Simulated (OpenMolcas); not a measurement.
# A workflow on C9H7N (quinoline)

Aim: the energy (singlet C9H7N, HF/ANO-RCC-MB), then the energy (singlet C9H7N, CASSCF(2,2)/ANO-RCC-VDZ), then the energy (singlet C9H7N, CASPT2(2,2)/ANO-RCC-VDZ), then a single-point energy (doublet C9H7N+, CASPT2(1,2)/ANO-RCC-VDZ) of C9H7N. 

The calculation is run with OpenMolcas 26.06.

**1. Starting point**

The species is C9H7N (17 atoms), meant as a singlet with charge 0. SMILES: `c1ccc2ncccc2c1`. The shape is that of a GFN2-xTB optimisation.

Some bond lengths: C1–C2 1.405 Å, C2–C3 1.367 Å, C3–C4 1.410 Å, C4–N5 1.348 Å, N5–C6 1.302 Å, C6–C7 1.407 Å, C7–C8 1.368 Å, C4–C9 1.423 Å, C8–C9 1.411 Å, C1–C10 1.367 Å, C9–C10 1.409 Å, C1–H11 1.080 Å, C2–H12 1.080 Å, C3–H13 1.079 Å, C6–H14 1.083 Å, C7–H15 1.079 Å. Some angles: C1–C2–C3 120.6°, C2–C1–C10 120.5°, C2–C3–C4 120.3°, C3–C4–N5 118.8°, C3–C4–C9 119.1°, N5–C4–C9 122.1°, C4–N5–C6 118.6°, N5–C6–C7 124.1°, C6–C7–C8 118.5°, C7–C8–C9 119.3°.

**2. A single-point energy at HF/ANO-RCC-MB (DKH2) (run 1)**

step1.input reads:

```
&GATEWAY
COORD
17
bohr
C      2.40724652    -3.21009667     2.08837413
C      3.95897623    -2.42153285     0.08430068
C      3.17542019    -0.57088626    -1.53823707
C      0.78914963     0.57215238    -1.21945917
N      0.07199857     2.39099488    -2.85361873
C     -2.13244255     3.44332666    -2.55203734
C     -3.83710779     2.80046073    -0.61459563
C     -3.15461431     0.96255090     1.06949050
C     -0.78302692    -0.22625691     0.81029566
C      0.08448966    -2.13811173     2.44721423
H      3.06793257    -4.67629737     3.34541995
H      5.78711618    -3.29581464    -0.16091018
H      4.33839544     0.06251214    -3.08822823
H     -2.62341229     4.88834354    -3.91619283
H     -5.63467197     3.75445117    -0.48163450
H     -4.39491715     0.40050855     2.59449948
H     -1.12055090    -2.73634233     3.98530012
BASIS
ANO-RCC-MB
GROUP
NoSym
&SEWARD
&SCF
PRORBITALS
1 1
```

The run is started by

```bash
$ export MOLCAS_MEM=1860
$ pymolcas step1.input > step1.log
```

Output:

```text
--- Start Module: gateway ---
[...]
--- Stop Module: gateway /rc=_RC_ALL_IS_WELL_ ---
--- Start Module: seward ---
[...]
      Basis functions           57
--- Stop Module: seward /rc=_RC_ALL_IS_WELL_ ---
[...]
--- Start Module: scf ---
[...]
       Convergence after  12 Iterations
[...]
::    Total SCF energy                               -399.0191371320
[...]
      Total spin, S                                     0.0000000000
[...]
      Total electronic charge=   68.000000
      Total            charge=   -0.000000
[...]
      Dipole Moment (debye):
      Origin of the operator (angstrom)=    0.0267    0.0919   -0.1261
                   X= -8.7398E-01               Y= -6.5998E-01               Z=  1.3805E+00           Total=  1.7622E+00
      Quadrupole Moment (debye*angstrom):
[...]
--- Stop Module: scf /rc=_RC_ALL_IS_WELL_ ---
[...]
```

Wall time 14 s (1 thread of Arm Neoverse V2, shared host); peak memory 0.41 GiB.

**3. A single-point energy at CASSCF(2,2)/ANO-RCC-VDZ (DKH2, RICD fitting) (run 2)**

step2.input reads:

```
>>> EXPORT MOLCAS_PRINT=2
&GATEWAY
Coord
17
bohr
C      2.40724652    -3.21009667     2.08837413
C      3.95897623    -2.42153285     0.08430068
C      3.17542019    -0.57088626    -1.53823707
C      0.78914963     0.57215238    -1.21945917
N      0.07199857     2.39099488    -2.85361873
C     -2.13244255     3.44332666    -2.55203734
C     -3.83710779     2.80046073    -0.61459563
C     -3.15461431     0.96255090     1.06949050
C     -0.78302692    -0.22625691     0.81029566
C      0.08448966    -2.13811173     2.44721423
H      3.06793257    -4.67629737     3.34541995
H      5.78711618    -3.29581464    -0.16091018
H      4.33839544     0.06251214    -3.08822823
H     -2.62341229     4.88834354    -3.91619283
H     -5.63467197     3.75445117    -0.48163450
H     -4.39491715     0.40050855     2.59449948
H     -1.12055090    -2.73634233     3.98530012
Basis=ANO-RCC-MB
Group=NoSym
&SEWARD
&RASSCF
FileOrb=$CurrDir/step1.ScfOrb
Spin=1
Nactel=2 0 0
Inactive=33
Ras2=2
OrbListing=Nothing
>>> COPY $Project.RunFile RUNFIL1
>>> COPY $Project.RasOrb INPORB
&GATEWAY
Coord
17
bohr
C      2.40724652    -3.21009667     2.08837413
C      3.95897623    -2.42153285     0.08430068
C      3.17542019    -0.57088626    -1.53823707
C      0.78914963     0.57215238    -1.21945917
N      0.07199857     2.39099488    -2.85361873
C     -2.13244255     3.44332666    -2.55203734
C     -3.83710779     2.80046073    -0.61459563
C     -3.15461431     0.96255090     1.06949050
C     -0.78302692    -0.22625691     0.81029566
C      0.08448966    -2.13811173     2.44721423
H      3.06793257    -4.67629737     3.34541995
H      5.78711618    -3.29581464    -0.16091018
H      4.33839544     0.06251214    -3.08822823
H     -2.62341229     4.88834354    -3.91619283
H     -5.63467197     3.75445117    -0.48163450
H     -4.39491715     0.40050855     2.59449948
H     -1.12055090    -2.73634233     3.98530012
Basis=ANO-RCC-VDZ
Group=NoSym
RICD
&SEWARD
>>> COPY $Project.RunFile RUNFIL2
&EXPBAS
&RASSCF
FileOrb=$Project.ExpOrb
Spin=1
Nactel=2 0 0
Inactive=33
Ras2=2
OrbListing=Nothing
OrbAppear=Compact
```

The run is started by

```bash
$ export MOLCAS_MEM=1860
$ pymolcas step2.input > step2.log
```

Output:

```text
--- Start Module: gateway ---
[...]
--- Stop Module: gateway /rc=_RC_ALL_IS_WELL_ ---
[...]
      Basis functions           57
[...]
      Number of active orbitals                  2
[...]
      Spin quantum number                      0.0
[...]
      Active orbitals                            2
[...]
      Number of CSFs                             3
[...]
      Number of root(s) required                 1
[...]
      Convergence after 41 iterations
[...]
      printout of CI-coefficients larger than  0.05 for root  1
      energy=    -399.045785
      conf/sym  11     Coeff  Weight
             1  20   0.98075 0.96187
             3  02  -0.19526 0.03813
      Natural orbitals and occupation numbers for root  1
      sym 1:   1.923749   0.076251
      ************************************************************************************************************************
      *                                                    Final results                                                     *
[...]
::    RASSCF root number  1 Total energy:   -399.04578519
[...]
      Basis functions          104
[...]
--- Start Module: expbas ---
[...]
--- Stop Module: expbas /rc=_RC_ALL_IS_WELL_ ---
--- Start Module: rasscf ---
[...]
      Convergence after 15 iterations
[...]
      Natural orbitals and occupation numbers for root  1
      sym 1:   1.935071   0.064929
      ************************************************************************************************************************
      *                                                    Final results                                                     *
[...]
::    RASSCF root number  1 Total energy:   -399.45836576
[...]
      Total electronic charge=   68.000000
      Total            charge=   -0.000000
[...]
      Dipole Moment (debye):
      Origin of the operator (angstrom)=    0.0267    0.0919   -0.1261
                   X= -1.2927E+00               Y= -8.0647E-01               Z=  1.8443E+00           Total=  2.3922E+00
      Quadrupole Moment (debye*angstrom):
[...]
--- Stop Module: rasscf /rc=_RC_ALL_IS_WELL_ ---
[...]
```

Wall time 23 s (1 thread of Arm Neoverse V2, shared host); peak memory 0.41 GiB.

**4. The energy at CASPT2(2,2)/ANO-RCC-VDZ (DKH2, RICD fitting, ipea shift 0.25 Eh, pt2 variant SS) (run 3)**

step3.inp reads:

```
&GATEWAY
 Coord
 17
 bohr
 C      2.40724652    -3.21009667     2.08837413
 C      3.95897623    -2.42153285     0.08430068
 C      3.17542019    -0.57088626    -1.53823707
 C      0.78914963     0.57215238    -1.21945917
 N      0.07199857     2.39099488    -2.85361873
 C     -2.13244255     3.44332666    -2.55203734
 C     -3.83710779     2.80046073    -0.61459563
 C     -3.15461431     0.96255090     1.06949050
 C     -0.78302692    -0.22625691     0.81029566
 C      0.08448966    -2.13811173     2.44721423
 H      3.06793257    -4.67629737     3.34541995
 H      5.78711618    -3.29581464    -0.16091018
 H      4.33839544     0.06251214    -3.08822823
 H     -2.62341229     4.88834354    -3.91619283
 H     -5.63467197     3.75445117    -0.48163450
 H     -4.39491715     0.40050855     2.59449948
 H     -1.12055090    -2.73634233     3.98530012
 Basis=ANO-RCC-VDZ
 Group=NoSym
 RICD

&SEWARD

&RASSCF
 FileOrb=$CurrDir/step2.RasOrb
 Spin=1
 Nactel=2 0 0
 Inactive=33
 Ras2=2
 OrbListing=Nothing
 OrbAppear=Compact

&CASPT2
 Imaginary=0.2
```

The run is started by

```bash
$ export MOLCAS_MEM=1860
$ pymolcas step3.inp > step3.log
```

Output:

```text
--- Start Module: gateway ---
[...]
--- Stop Module: gateway /rc=_RC_ALL_IS_WELL_ ---
[...]
      Basis functions          104
[...]
--- Start Module: rasscf ---
[...]
      Number of active orbitals                  2
[...]
      Spin quantum number                      0.0
[...]
      Active orbitals                            2
[...]
      Number of CSFs                             3
[...]
      Number of root(s) required                 1
[...]
      Convergence after  4 iterations
[...]
      printout of CI-coefficients larger than  0.05 for root  1
      energy=    -399.458366
      conf/sym  11     Coeff  Weight
             1  20   0.98363 0.96753
             3  02  -0.18018 0.03247
      Natural orbitals and occupation numbers for root  1
      sym 1:   1.935069   0.064931
      ************************************************************************************************************************
      *                                                    Final results                                                     *
[...]
::    RASSCF root number  1 Total energy:   -399.45836576
[...]
      Total electronic charge=   68.000000
      Total            charge=   -0.000000
[...]
      Dipole Moment (debye):
      Origin of the operator (angstrom)=    0.0267    0.0919   -0.1261
                   X= -1.2928E+00               Y= -8.0654E-01               Z=  1.8444E+00           Total=  2.3925E+00
      Quadrupole Moment (debye*angstrom):
[...]
--- Stop Module: rasscf /rc=_RC_ALL_IS_WELL_ ---
[...]
--- Start Module: caspt2 ---
[...]
      E2 (Variational):          -0.8638848719
      Total energy:            -400.3222506315
[...]
      Reference weight:           0.73888
[...]
::    CASPT2 Root  1     Total energy:   -400.32225063
[...]
--- Stop Module: caspt2 /rc=_RC_ALL_IS_WELL_ ---
[...]
```

It took 6.9 s on 1 thread of Arm Neoverse V2, shared host; peak memory 0.083 GiB.

**5. The doublet cation: the energy at CASPT2(1,2)/ANO-RCC-VDZ (DKH2, RICD fitting, ipea shift 0.25 Eh, pt2 variant SS) (run 4)**

step4.input reads:

```
>>> EXPORT MOLCAS_PRINT=2

&gateway
 coord
 17
 angstrom
 C        1.273860      -1.698710       1.105120
 C        2.095000      -1.281420       0.044610
 C        1.680360      -0.302100      -0.814000
 C        0.417600       0.302770      -0.645310
 N        0.038100       1.265260      -1.510070
 C       -1.128440       1.822130      -1.350480
 C       -2.030510       1.481940      -0.325230
 C       -1.669350       0.509360       0.565950
 C       -0.414360      -0.119730       0.428790
 C        0.044710      -1.131440       1.295010
 H        1.623480      -2.474590       1.770320
 H        3.062410      -1.744070      -0.085150
 H        2.295780       0.033080      -1.634220
 H       -1.388250       2.586800      -2.072360
 H       -2.981740       1.986770      -0.254870
 H       -2.325690       0.211940       1.372950
 H       -0.592970      -1.448010       2.108930
 basis = ANO-RCC-VDZ
 group = NoSym
 ricd

&seward

&rasscf
 fileorb = $CurrDir/step2.RasOrb
 spin = 2
 nactel = 1 0 0
 inactive = 33
 ras2 = 2
 orblisting = Nothing
 orbappear = Compact

&caspt2
 imaginary = 0.2
```

The run is started by

```bash
$ export MOLCAS_MEM=1860
$ pymolcas step4.input > step4.log
```

Output:

```text
--- Start Module: gateway ---
[...]
--- Stop Module: gateway /rc=_RC_ALL_IS_WELL_ ---
[...]
      Basis functions          104
[...]
--- Start Module: rasscf ---
[...]
      Number of active orbitals                  2
[...]
      Spin quantum number                      0.5
[...]
      Active orbitals                            2
[...]
      Number of CSFs                             2
[...]
      Number of root(s) required                 1
[...]
      Convergence after 32 iterations
[...]
      printout of CI-coefficients larger than  0.05 for root  1
      energy=    -399.140604
      conf/sym  11     Coeff  Weight
             1  u0   1.00000 1.00000
      Natural orbitals and occupation numbers for root  1
      sym 1:   1.000000   0.000000
      ************************************************************************************************************************
      *                                                    Final results                                                     *
[...]
::    RASSCF root number  1 Total energy:   -399.14060421
[...]
      Total electronic charge=   67.000000
      Total            charge=    1.000000
[...]
      Dipole Moment (debye):
      Origin of the operator (angstrom)=    0.0267    0.0919   -0.1261
                   X= -9.0923E-03               Y= -2.3645E+00               Z=  2.7782E+00           Total=  3.6482E+00
      Center of Charge (angstrom)
[...]
--- Stop Module: rasscf /rc=_RC_ALL_IS_WELL_ ---
[...]
--- Start Module: caspt2 ---
[...]
      E2 (Variational):          -0.8767254639
      Total energy:            -400.0173296732
[...]
      Reference weight:           0.73232
[...]
::    CASPT2 Root  1     Total energy:   -400.01732967
[...]
--- Stop Module: caspt2 /rc=_RC_ALL_IS_WELL_ ---
[...]
```

Run time: 12 s. Hardware: 1 thread of Arm Neoverse V2, shared host; peak memory 0.083 GiB.

**6. The series**

```csv
run,level,integral approximation,active rule,partner,energy (Eh),dipole moment (D) of the reference,wall time
1,HF/ANO-RCC-MB (DKH2),none,–,base,-399.019137,1.76,14 s
2,"CASSCF(2,2)/ANO-RCC-VDZ (DKH2, RICD fitting)",RICD,frontier window,base,-399.458366,2.39,23 s
3,"CASPT2(2,2)/ANO-RCC-VDZ (DKH2, RICD fitting, ipea shift 0.25 Eh, pt2 variant SS)",RICD,frontier window,base,-400.322251,2.39,6.9 s
4,"CASPT2(1,2)/ANO-RCC-VDZ (DKH2, RICD fitting, ipea shift 0.25 Eh, pt2 variant SS)",RICD,frontier window,cation,-400.017330,–,12 s
```

**7. Summary of results**

| quantity | value |
| --- | --- |
| doublet cation: total energy | -400.01733 Eh |
| vertical ionisation energy (to the doublet cation) | 8.297 eV |

**Reading.** Removing an electron at fixed nuclei costs 8.30 eV (191 kcal/mol). In run 1 the basis is minimal, so the values are rough. All runs together took 56 s, the longest 23 s.
